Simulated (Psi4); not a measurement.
**BF3 (boron trifluoride) at revPBE/aug-cc-pVDZ**

What is the energy change on altering one bond length of BF3 (boron trifluoride) at revPBE/aug-cc-pVDZ? 

The calculation is run with Psi4 1.11.

2 further runs of the same task are left out: 2 set aside as unsound or not needed.

### 1 The molecule

The species is BF3 (4 atoms), meant as a singlet with charge 0. As SMILES, `FB(F)F`. The coordinates come from a GFN2-xTB relaxation.

Bond lengths: B1–F2 1.301 Å, B1–F3 1.301 Å, B1–F4 1.301 Å. Angles: F2–B1–F3 120.0°, F2–B1–F4 120.0°, F3–B1–F4 120.0°.

### 2 Energy and gradient at revPBE/aug-cc-pVDZ

Contents of bf3.py:

```python
import psi4

psi4.set_memory(1600000000)
psi4.set_num_threads(1)
psi4.core.set_output_file('run.log', False)

mol = psi4.geometry("""
0 1
B
F 1 1.300547
F 1 1.300602 2 120.01614
F 1 1.300616 2 120.00244 3 -179.95711
symmetry c1
""")

psi4.set_options({
    'basis': 'aug-cc-pVDZ',
    'reference': 'rks',
    'puream': True,
    'e_convergence': 1e-09,
    'd_convergence': 1e-08,
    'scf_type': 'pk',
    'dft_radial_points': 99,
    'dft_spherical_points': 590,
})

e_tot = psi4.gradient('revpbe')
print('gradient / Eh bohr^-1')
print(e_tot.np.round(6))
```

Command:

```bash
$ python bf3.py
```

run.log:

```text
[...]
  Running in c1 symmetry.
[...]
  Nuclear repulsion =  112.011179406720643
[...]
  Multiplicity = 1
[...]
  Nalpha       = 16
  Nbeta        = 16
[...]
    Number of basis functions: 92
[...]
   @RKS iter   1:  -324.35378358886106   -3.01478e-01   6.71562e-03 DIIS/ADIIS
[...]
   @RKS iter   9:  -324.47470833052841   -2.44427e-12   4.28919e-10 DIIS
[...]
    Orbital Energies [Eh]
    ---------------------
    Doubly Occupied:
       1A    -24.333094     2A    -24.333030     3A    -24.333002
       4A     -6.685120     5A     -1.186071     6A     -1.147272
       7A     -1.147210     8A     -0.551035     9A     -0.516332
      10A     -0.516302    11A     -0.478997    12A     -0.409138
      13A     -0.409127    14A     -0.402765    15A     -0.402724
      16A     -0.366768
[...]
  @RKS Final Energy:  -324.47470833052841
   => Energetics <=
    Nuclear Repulsion Energy =            112.0111794067206432
    One-Electron Energy =                -673.0703365237128537
    Two-Electron Energy =                 271.9978459596467246
    DFT Exchange-Correlation Energy =     -35.4133971731829504
    Empirical Dispersion Energy =           0.0000000000000000
    VV10 Nonlocal Energy =                  0.0000000000000000
    Total Energy =                       -324.4747083305284150
[...]
 Multipole Moments:
 ------------------------------------------------------------------------------------
     Multipole            Electronic (a.u.)      Nuclear  (a.u.)        Total (a.u.)
 ------------------------------------------------------------------------------------
 L = 1.  Multiply by 2.5417464519 to convert [e a0] to [Debye]
 Dipole X            :          0.0005336           -0.0000959            0.0004377
 Dipole Y            :          0.0001501           -0.0000190            0.0001311
 Dipole Z            :          0.0004156           -0.0000486            0.0003670
 Magnitude           :                                                    0.0005861
[...]
  -Total Gradient:
     Atom            X                  Y                   Z
    ------   -----------------  -----------------  -----------------
       1        0.000069272837     0.000021390024     0.000079211376
       2       -0.000032612379    -0.000009684880    -0.044153692278
       3       -0.000032503169    -0.038255985299     0.022030743887
       4       -0.000003880237     0.038238452140     0.022049251507
[...]
```

Standard output:

```text
gradient / Eh bohr^-1
[[ 6.9000e-05  2.1000e-05  7.9000e-05]
 [-3.3000e-05 -1.0000e-05 -4.4154e-02]
 [-3.3000e-05 -3.8256e-02  2.2031e-02]
 [-4.0000e-06  3.8238e-02  2.2049e-02]]
```

Run time: 11 s. Hardware: 1 thread of AMD EPYC 9R45 (Zen 5), shared host; peak memory 0.95 GiB.

### 3 The distorted shape at the same level

Contents of job.inp:

```
memory 1600 MB

molecule geom {
  B      0.17775898    -0.32299955     0.00443708
  F      2.63474309    -0.37532606     0.03026963
  F     -1.18342209     2.15383425    -0.03261667
  F     -1.09642666    -2.42471515     0.01241172
  units au
  symmetry c1
}

set {
  basis aug-cc-pVDZ
  puream true
  e_convergence 1e-09
  d_convergence 1e-08
  scf_type pk
  dft_radial_points 99
  dft_spherical_points 590
}

e, wfn = gradient('revpbe', return_wfn=True)
print_variables()
```

Command:

```bash
$ psi4 -n 1 job.inp job.out
```

job.out:

```text
[...]
  Running in c1 symmetry.
[...]
  Nuclear repulsion =  106.939110238108938
[...]
  Multiplicity = 1
[...]
  Nalpha       = 16
  Nbeta        = 16
[...]
    Number of basis functions: 92
[...]
   @RKS iter   1:  -324.35384161132350   -4.30992e-01   6.44944e-03 ADIIS/DIIS
[...]
   @RKS iter  11:  -324.46546911346826   -5.68434e-13   1.01010e-09 DIIS
[...]
    Orbital Energies [Eh]
    ---------------------
    Doubly Occupied:
       1A    -24.352603     2A    -24.352540     3A    -24.311357
       4A     -6.714884     5A     -1.191936     6A     -1.163698
       7A     -1.090893     8A     -0.559949     9A     -0.522006
      10A     -0.494737    11A     -0.477920    12A     -0.418429
      13A     -0.410651    14A     -0.404676    15A     -0.371500
      16A     -0.355976
[...]
  @RKS Final Energy:  -324.46546911346826
   => Energetics <=
    Nuclear Repulsion Energy =            106.9391102381089382
    One-Electron Energy =                -663.0174923574427339
    Two-Electron Energy =                 266.9317956007320731
    DFT Exchange-Correlation Energy =     -35.3188825948665084
    Empirical Dispersion Energy =           0.0000000000000000
    VV10 Nonlocal Energy =                  0.0000000000000000
    Total Energy =                       -324.4654691134682594
[...]
 Multipole Moments:
 ------------------------------------------------------------------------------------
     Multipole            Electronic (a.u.)      Nuclear  (a.u.)        Total (a.u.)
 ------------------------------------------------------------------------------------
 L = 1.  Multiply by 2.5417464519 to convert [e a0] to [Debye]
 Dipole X            :          0.1754062           -0.0107330            0.1646732
 Dipole Y            :         -0.3183549            0.0194219           -0.2989330
 Dipole Z            :          0.0042773           -0.0001953            0.0040819
 Magnitude           :                                                    0.3413134
[...]
  -Total Gradient:
     Atom            X                  Y                   Z
    ------   -----------------  -----------------  -----------------
       1        0.043335421355    -0.078689856712     0.001115235134
       2       -0.031566507385    -0.007022387197    -0.000228900106
       3       -0.034588905087     0.062874274986    -0.000918369746
       4        0.022810490278     0.022855196057     0.000031269820
[...]
```

It took 11 s on 1 thread of AMD EPYC 9R45 (Zen 5), shared host; peak memory 0.93 GiB.

### 4 What came out

Level: revPBE/aug-cc-pVDZ.

| quantity | value |
| --- | --- |
| first shape: total energy | -324.47471 Eh |
| first shape: dipole moment | 0.00 D |
| first shape: HOMO energy | -9.98 eV |
| first shape: LUMO energy | -0.82 eV |
| first shape: HOMO–LUMO gap | 9.16 eV |
| first shape: largest force on an atom | 2.270 eV/Å |
| distorted shape: total energy | -324.46547 Eh |
| distorted shape: dipole moment | 0.87 D |
| distorted shape: HOMO energy | -9.69 eV |
| distorted shape: LUMO energy | -1.13 eV |
| distorted shape: HOMO–LUMO gap | 8.56 eV |
| distorted shape: largest force on an atom | 4.620 eV/Å |
| energy change with the B1–F3 bond stretched from 1.301 to 1.496 Å | 0.251 eV |

With the B1–F3 bond stretched from 1.301 to 1.496 Å the energy rises by 0.25 eV (24.3 kJ/mol). The first shape isn't relaxed at this level, so the change isn't measured from a minimum. The largest force (first shape) is 2.27 eV/Å: the shape isn't a stationary point for this species at this level.
